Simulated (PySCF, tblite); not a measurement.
**C₄H₁₀BrClSi₂: geometry, infrared bands and NMR shifts**

Wanted: the infrared bands and NMR shifts of C₄H₁₀BrClSi₂ (`CC/C([SiH3])=C\[Si@H](Cl)Br`), by calculation.

Programs: tblite 0.8.0 and PySCF 2.14.0, with density-fitted response routines of our own. Each step states its level of theory. These are calculated values for one molecule in the gas phase, unless marked as measured. Atoms are numbered from 0 throughout.

### Step 1. The starting structure

18 atoms, charge 0, multiplicity 1; geometry from: force field or distance geometry start.

Bonds of the start (Å): C0–C1 1.51, C1–C2 1.53, C2–Si3 1.90, C2–C4 1.34, C4–Si5 1.83, Si5–Cl6 2.05, Si5–Br7 2.21, C0–H8 1.10, C0–H9 1.08, C0–H10 1.10, C1–H11 1.10, C1–H12 1.10, Si3–H13 1.49, Si3–H14 1.48, Si3–H15 1.50, C4–H16 1.08, Si5–H17 1.48.

### Step 2. Optimising the geometry with GFN2-xTB

The job: settings as JSON, then the geometry in Å.

```
{"job": {"kind": "relax", "xc": "GFN2-xTB", "basis": "xTB"}, "charge": 0, "multiplicity": 1}
C     -0.846500     1.795700    -0.785900
C     -0.530700     1.044200     0.485900
C     -0.286000    -0.447300     0.261800
Si    -1.868900    -1.491700     0.321900
C      0.905400    -1.032500     0.059000
Si     2.579600    -0.298900    -0.056300
Cl     3.461600    -1.320700    -1.593100
Br     3.663100    -0.678800     1.837500
H     -1.781500     1.439100    -1.235500
H     -0.060000     1.694800    -1.521900
H     -0.979500     2.863000    -0.569300
H     -1.331400     1.193600     1.230100
H      0.354700     1.496700     0.964000
H     -1.499500    -2.935000     0.216000
H     -2.758800    -1.104400    -0.791600
H     -2.556200    -1.248600     1.634400
H      0.961000    -2.105600    -0.081100
H      2.564900     1.142700    -0.387500
```

Launch:

```console
OMP_NUM_THREADS=1 python probes_run.py task.json out
```

This one command runs all jobs of the session in turn.

Log:

```text
step      E/eV     max force
  0    -702.41793    1.223
  1    -702.48336    0.696
  2    -702.51370    0.383
  3    -702.53116    0.431
  4    -702.54834    0.317
  5    -702.56201    0.268
  6    -702.57176    0.209
  7    -702.57896    0.229
  8    -702.58346    0.187
  9    -702.58676    0.152
 10    -702.58974    0.127
 11    -702.59231    0.147
 12    -702.59413    0.116
 13    -702.59547    0.092
 14    -702.59664    0.078
 15    -702.59783    0.094
 16    -702.59910    0.106
 17    -702.60040    0.090
 18    -702.60161    0.102
 19    -702.60260    0.110
 20    -702.60342    0.088
 21    -702.60425    0.088
 22    -702.60511    0.089
 23    -702.60582    0.066
 24    -702.60631    0.052
 25    -702.60674    0.060
 26    -702.60728    0.075
 27    -702.60792    0.080
 28    -702.60849    0.053
 29    -702.60889    0.048
 30    -702.60922    0.060
 31    -702.60959    0.057
 32    -702.60995    0.040
 33    -702.61021    0.034
 34    -702.61038    0.029
 35    -702.61053    0.031
 36    -702.61069    0.030
 37    -702.61085    0.025
 38    -702.61097    0.026
 39    -702.61110    0.032
 40    -702.61124    0.032
 41    -702.61139    0.034
 42    -702.61154    0.031
 43    -702.61166    0.026
 44    -702.61177    0.027
 45    -702.61189    0.025
 46    -702.61200    0.025
 47    -702.61211    0.026
 48    -702.61222    0.027
 49    -702.61234    0.033
 50    -702.61248    0.034
 51    -702.61263    0.028
 52    -702.61278    0.030
 53    -702.61294    0.035
 54    -702.61312    0.036
 55    -702.61329    0.033
 56    -702.61341    0.028
 57    -702.61350    0.025
 58    -702.61361    0.027
 59    -702.61376    0.038
 60    -702.61399    0.059
 61    -702.61430    0.062
 62    -702.61466    0.044
 63    -702.61505    0.049
 64    -702.61548    0.049
 65    -702.61594    0.062
 66    -702.61633    0.050
 67    -702.61662    0.032
 68    -702.61686    0.041
 69    -702.61719    0.074
 70    -702.61778    0.112
 71    -702.61866    0.118
 72    -702.61934    0.118
 73    -702.61961    0.078
 74    -702.62027    0.042
 75    -702.62051    0.044
 76    -702.62127    0.061
 77    -702.62217    0.090
 78    -702.62318    0.095
 79    -702.62372    0.049
 80    -702.62399    0.035
 81    -702.62414    0.030
 82    -702.62436    0.032
 83    -702.62461    0.036
 84    -702.62485    0.037
 85    -702.62505    0.038
 86    -702.62524    0.035
 87    -702.62548    0.040
 88    -702.62579    0.039
 89    -702.62607    0.042
 90    -702.62635    0.049
 91    -702.62676    0.051
 92    -702.62735    0.051
 93    -702.62801    0.051
 94    -702.62853    0.042
 95    -702.62888    0.038
 96    -702.62914    0.036
 97    -702.62940    0.042
 98    -702.62966    0.032
 99    -702.62990    0.021
100    -702.62998    0.020
101    -702.63010    0.019
102    -702.63021    0.025
103    -702.63037    0.034
104    -702.63053    0.033
105    -702.63066    0.024
106    -702.63074    0.019
107    -702.63080    0.016
108    -702.63085    0.019
109    -702.63090    0.018
110    -702.63096    0.017
111    -702.63101    0.018
112    -702.63107    0.020
113    -702.63114    0.019
114    -702.63121    0.019
115    -702.63127    0.015
116    -702.63131    0.014
117    -702.63134    0.017
118    -702.63138    0.023
119    -702.63143    0.023
120    -702.63149    0.017
121    -702.63153    0.012
122    -702.63155    0.011
123    -702.63157    0.010
124    -702.63159    0.009
```

The steps of the relaxation: (not every step is listed)

| step | energy from step 0 (eV) | largest force (eV/Å) |
| --- | --- | --- |
| 0 | 0.0000 | 1.2230 |
| 1 | -0.0654 | 0.6962 |
| 2 | -0.0958 | 0.3833 |
| 3 | -0.1132 | 0.4313 |
| 4 | -0.1304 | 0.3173 |
| 5 | -0.1441 | 0.2682 |
| 6 | -0.1538 | 0.2093 |
| 7 | -0.1610 | 0.2288 |
| 8 | -0.1655 | 0.1872 |
| 19 | -0.1847 | 0.1095 |
| 30 | -0.1913 | 0.0597 |
| 41 | -0.1935 | 0.0340 |
| 52 | -0.1949 | 0.0303 |
| 63 | -0.1971 | 0.0488 |
| 74 | -0.2023 | 0.0421 |
| 85 | -0.2071 | 0.0385 |
| 96 | -0.2112 | 0.0357 |
| 107 | -0.2129 | 0.0162 |
| 118 | -0.2135 | 0.0230 |
| 119 | -0.2135 | 0.0234 |
| 120 | -0.2136 | 0.0166 |
| 121 | -0.2136 | 0.0117 |
| 122 | -0.2136 | 0.0114 |
| 123 | -0.2136 | 0.0095 |
| 124 | -0.2137 | 0.0095 |

Distances of close pairs at the start and the end, largest changes first:

| bond | before (Å) | after (Å) | change (Å) |
| --- | --- | --- | --- |
| C4–Si5 | 1.832 | 1.875 | +0.043 |
| Si3–H15 | 1.501 | 1.463 | -0.038 |
| Si3–H13 | 1.494 | 1.462 | -0.031 |
| C1–C2 | 1.528 | 1.500 | -0.028 |
| Si5–H17 | 1.479 | 1.454 | -0.025 |
| Si5–Cl6 | 2.045 | 2.025 | -0.021 |
| C0–C1 | 1.511 | 1.529 | +0.018 |
| Si5–Br7 | 2.215 | 2.231 | +0.016 |

The end geometry stands in the next job.

### Step 3. Vibrational analysis with GFN2-xTB

The job: settings as JSON, then the geometry in Å.

```
{"job": {"kind": "ir", "xc": "GFN2-xTB", "basis": "xTB"}, "charge": 0, "multiplicity": 1}
C     -0.798427     1.765421    -0.664843
C     -0.423750     0.956243     0.576629
C     -0.326442    -0.503010     0.243548
Si    -1.940122    -1.498104     0.303349
C      0.831285    -1.072592    -0.103574
Si     2.519849    -0.265744    -0.215561
Cl     3.798653    -1.565633    -1.095760
Br     3.257558     0.172701     1.843788
H     -1.749494     1.427765    -1.069512
H     -0.039182     1.652300    -1.435995
H     -0.883590     2.819837    -0.414367
H     -1.187958     1.106188     1.342000
H      0.523815     1.326702     0.973399
H     -1.648290    -2.890702    -0.033812
H     -2.884572    -0.936193    -0.667034
H     -2.490258    -1.384702     1.654473
H      0.818015    -2.126044    -0.363682
H      2.614151     1.021885    -0.884703
```

Log:

```text
mode    cm-1     km/mol
  1      29.1      0.74
  2      37.3      0.56
  3      55.5      2.91
  4      70.8      0.44
  5     102.0      3.78
  6     121.2      4.74
  7     181.8      6.76
  8     187.2      7.07
  9     198.5      3.37
 10     232.7      1.42
 11     282.9     11.69
 12     348.6      5.58
 13     405.8     11.58
 14     463.0     39.49
 15     511.7     99.05
 16     544.3     55.79
 17     604.4     49.54
 18     638.8    221.85
 19     683.6    235.30
 20     696.9    137.16
 21     768.8    165.01
 22     779.9    316.00
 23     781.2    382.01
 24     798.7    107.52
 25     806.3     20.69
 26     838.7      8.35
 27     970.9     13.34
 28    1074.5      0.44
 29    1082.8      5.94
 30    1136.4     27.31
 31    1240.7      2.56
 32    1288.9      5.63
 33    1318.1      1.19
 34    1406.9      4.94
 35    1488.1      0.94
 36    1496.9      3.23
 37    1503.5      1.20
 38    1628.4     36.16
 39    2242.7    297.93
 40    2269.5    202.98
 41    2277.0    290.44
 42    2306.7    176.59
 43    2969.1     37.18
 44    2982.7     23.66
 45    3009.2     24.04
 46    3030.2     42.07
 47    3038.8     33.98
 48    3042.5     22.02
```

The strongest bands and the atoms that carry them (share of the mass-weighted mode):

| cm⁻¹ | km/mol | atoms |
| --- | --- | --- |
| 639 | 221.8 | H17 78 % |
| 684 | 235.3 | H17 85 % |
| 780 | 316.0 | H14 50 %, H15 34 % |
| 781 | 382.0 | C4 23 %, H13 21 %, H14 20 %, Si5 12 % |
| 2243 | 297.9 | H14 96 % |
| 2270 | 203.0 | H15 92 % |
| 2277 | 290.4 | H13 92 % |
| 2307 | 176.6 | H17 97 % |

### Step 4. Shielding tensors: PBE0/pcSseg-1

Settings changed since step 3:

```diff
@@ -1,2 +1,2 @@
-{"job": {"kind": "ir", "xc": "GFN2-xTB", "basis": "xTB"}, "charge": 0, "multiplicity": 1}
+{"job": {"kind": "nmr", "xc": "PBE0", "basis": "pcSseg-1"}, "charge": 0, "multiplicity": 1}
 C     -0.798427     1.765421    -0.664843
```

With the program's defaults for keys left out, this is: GIAO PBE0/pcSseg-1 NMR shielding, non-relativistic, gas phase.

Log:

```text
coarse grid: 71912 points
cycle   1  E = -3770.5795185654  dE = -5.422e-01  |g| = 7.938e-01  |ddm| = 3.977e+00
cycle   2  E = -3770.5731159713  dE =  6.403e-03  |g| = 5.642e-01  |ddm| = 9.639e-01
cycle   3  E = -3770.6311670536  dE = -5.805e-02  |g| = 1.703e-01  |ddm| = 6.913e-01
cycle   4  E = -3770.6380442582  dE = -6.877e-03  |g| = 6.397e-02  |ddm| = 2.109e-01
cycle   5  E = -3770.6389619934  dE = -9.177e-04  |g| = 1.746e-02  |ddm| = 6.519e-02
cycle   6  E = -3770.6390355788  dE = -7.359e-05  |g| = 2.367e-03  |ddm| = 1.641e-02
cycle   7  E = -3770.6390366326  dE = -1.054e-06  |g| = 1.025e-03  |ddm| = 3.833e-03
final grid: 147224 points
cycle   8  E = -3770.6391574567  dE =  1.282e-07  |g| = 1.364e-03  |ddm| = 3.646e-03
cycle   9  E = -3770.6391569784  dE =  4.782e-07  |g| = 1.896e-03  |ddm| = 3.801e-03
cycle  10  E = -3770.6391579527  dE = -9.742e-07  |g| = 2.075e-04  |ddm| = 2.230e-03
cycle  11  E = -3770.6391579636  dE = -1.088e-08  |g| = 2.026e-05  |ddm| = 1.948e-04
cycle  12  E = -3770.6391579637  dE = -1.128e-10  |g| = 8.387e-06  |ddm| = 3.427e-05
converged SCF energy = -3770.6391579637

GIAO shielding tensors (ppm)
atom      isotropic    diamagn.    paramagn.     s11        s22        s33       span
  0 C      168.408     248.714     -80.306    151.120    169.511    184.592     33.472
  1 C      151.684     249.755     -98.071    138.471    150.421    166.161     27.689
  2 C        7.901     261.309    -253.408   -107.337    -36.475    167.514    274.851
  3 Si     415.210     881.484    -466.274    354.023    426.271    465.335    111.312
  4 C       39.194     260.143    -220.949    -67.308     55.585    129.305    196.613
  5 Si     345.493     875.941    -530.448    294.546    346.024    395.911    101.365
  6 Cl     903.886    1146.587    -242.702    807.071    911.720    992.867    185.796
  7 Br    2471.042    3124.951    -653.908   2153.248   2460.002   2799.877    646.629
  8 H       30.364      31.076      -0.713     25.706     29.506     35.879     10.173
  9 H       30.922      31.620      -0.698     26.299     30.915     35.552      9.253
 10 H       30.418      29.346       1.072     26.405     27.045     37.806     11.401
 11 H       29.401      32.369      -2.968     26.422     27.918     33.864      7.443
 12 H       29.002      33.370      -4.368     23.488     27.797     35.722     12.234
 13 H       27.719      29.613      -1.894     24.057     26.852     32.247      8.190
 14 H       27.235      29.626      -2.391     23.584     26.579     31.542      7.958
 15 H       27.494      29.490      -1.996     24.323     25.932     32.227      7.904
 16 H       25.216      32.964      -7.748     21.854     23.376     30.419      8.565
 17 H       25.308      28.260      -2.951     21.821     23.718     30.387      8.566
```

It took 54 s on 1 thread of Arm Neoverse V2, shared host; peak memory 1.1 GiB.

The references, computed at this level on geometries of the same kind, shield at (ppm): 1H TMS 31.72, 13C TMS 186.9, 29Si TMS 349.2, 35Cl HCl 950, 79Br HBr 2622. Their shielding less the atom's gives the shift. The references are single molecules in the gas phase. Atoms listed in one row are averaged.

| atoms | environment | σ (ppm) | δ (ppm) | δ scaled to CDCl3 |
| --- | --- | --- | --- | --- |
| C2 | fully substituted alkene carbon | 7.9 | 179.0 | 172.8 |
| C4 | alkene CH | 39.2 | 147.7 | 142.3 |
| C1 | allylic sp3 CH2 | 151.7 | 35.2 | 32.5 |
| C0 | methyl carbon | 168.4 | 18.5 | 16.2 |
| H16 | hydrogen on an alkene CH | 25.22 | 6.50 | 6.23 |
| H17 | hydrogen on a silicon bonded to C, Br, Cl | 25.31 | 6.41 | – |
| H13, H14, H15 | hydrogen on a silicon bonded to C | 27.48 | 4.23 | – |
| H12 | hydrogen on an allylic sp3 CH2 | 29.00 | 2.71 | 2.66 |
| H11 | hydrogen on an allylic sp3 CH2 | 29.40 | 2.32 | 2.29 |
| H8, H9, H10 | hydrogen on a methyl carbon | 30.57 | 1.15 | 1.19 |
| Si5 | silicon bonded to C, Br, Cl, H | 345.5 | 3.7 | – |
| Si3 | silicon bonded to C, 3 H | 415.2 | -66.1 | – |
| Cl6 | chlorine bonded to Si | 904 | 46 | – |
| Br7 | bromine bonded to Si | 2471 | 151 | – |

The scaled column applies a straight-line fit of computed shieldings to shifts measured in CDCl3, with any fitted terms for Cl, Br or S neighbours (root-mean-square error 0.16 ppm for H, 1.9 ppm for C).

The run also stored atomic charges by several schemes (e):

| atoms | Mulliken | IAO | Hirshfeld | ESP fit |
| --- | --- | --- | --- | --- |
| C0 | -0.27 | -0.41 | -0.11 | -0.33 |
| C1 | -0.23 | -0.26 | -0.07 | 0.26 |
| C2 | -0.43 | -0.20 | -0.05 | -0.36 |
| Si3 | 0.56 | 0.60 | 0.32 | 0.36 |
| C4 | -0.36 | -0.46 | -0.15 | 0.00 |
| Si5 | 0.89 | 0.87 | 0.34 | 0.03 |
| Cl6 | -0.30 | -0.29 | -0.11 | -0.09 |
| Br7 | -0.35 | -0.26 | -0.11 | -0.10 |

Mayer bond orders: C0–C1 1.03, C1–C2 1.03, C2–Si3 0.86, C2–C4 1.90, C4–Si5 0.90, Si5–Cl6 1.00, Si5–Br7 0.94.

Orbitals, density, ELF and potential are computed afterwards from the orbital file.

Frontier orbitals at PBE0/pcSseg-1, with the share of their density that lies nearest to each atom:

| orbital | energy (eV) | lies on |
| --- | --- | --- |
| HOMO | -7.97 | C2, C4 about 26 % each; Br7 26 % |
| LUMO | -1.46 | C2 30 %; C4 22 %; Si5 13 % |

ELF in a plane through or near 6 of the atoms.

Ten even steps from ' ' (0.00) to '@' (1.00):
```
                                                        
                                                        
                              ....                      
                          ..%%@@@@++                    
                          ::@@@@@@##                    
              ::::      ..::%%@@%%++..                  
            ##@@@@%%    ::++--##==%%##==                
          ..@@@@@@@@..    --**==##%%%%--                
            %%@@@@@@==      ----::..                    
            --==::::--::..::==--..    ==####..          
    ..::::::--..**--####++##++++++--**@@@@@@++          
    --**####%%==....@@**::%%**##%%==++@@@@@@**          
    ==##%%####%%==--****==++::++==..::==@@%%::          
    --##%%%%%%##--  ++@@@@@@  ..++==..::--::            
    ..==##%%%%**::  ++@@@@@@  ==@@@@@@%%::              
      ..::====--    ..####::  ##@@@@@@@@--              
                              **@@@@@@%%::              
                                --++--..                
                                                        
                                                        
```
The map spans 12.8 Å across and 10.9 Å up, centred on the molecule. Atoms in the plane (x, y in Å): C0 (0.7, 1.9), C4 (-0.8, -1.1), H10 (0.8, 2.9), H13 (1.7, -2.8), H16 (-0.8, -2.1), H17 (-2.7, 1.0).

On the surface of density 0.002 e/bohr³ the electrostatic potential runs from -0.54 V near Br7 to 1.19 V near H17.

### Step 5. Outcome

| quantity | value |
| --- | --- |
| strongest single infrared mode (GFN2-xTB) | 781 cm⁻¹, 382 km/mol |
| zero-point energy (GFN2-xTB) | 77.2 kcal/mol |
| 13C shifts against TMS (PBE0/pcSseg-1) | 179.0, 147.7, 35.2, 18.5 ppm |
| 1H shifts against TMS (PBE0/pcSseg-1, means over atoms taken as alike) | 6.50, 6.41, 4.23, 2.71, 2.32, 1.15 ppm |
| 29Si shifts against TMS (PBE0/pcSseg-1) | 3.7, -66.1 ppm |
| 35Cl shifts against HCl (PBE0/pcSseg-1) | 46 ppm |
| 79Br shifts against HBr (PBE0/pcSseg-1) | 151 ppm |
| surface potential, least and greatest | -0.54 V and 1.19 V |

In words: The optimisation took 124 steps and gained 0.214 eV; among the close pairs (by a distance rule), C4–Si5 changed most, from 1.832 to 1.875 Å. All 48 modes are real, so the xTB geometry is a minimum. Unscaled tight-binding wavenumbers are off by several per cent, some by more. Its intensities can rank the bands wrongly. H16 (hydrogen on an alkene CH) lies farthest downfield among hydrogen, at 6.50 ppm; a vinylic proton, deshielded by the sp2 carbon and the C=C anisotropy. At PBE0/pcSseg-1: The widest tensor belongs to Br7: span 647 ppm, with a paramagnetic part of -654 ppm. At PBE0/pcSseg-1, counted by nearest atom on the grid, the HOMO lies on C2, C4 about 26 % each; Br7 26 %, the LUMO on C2 30 %; C4 22 %. Spin-orbit coupling is left out, which matters for shieldings and couplings at and beside the heavy atoms.
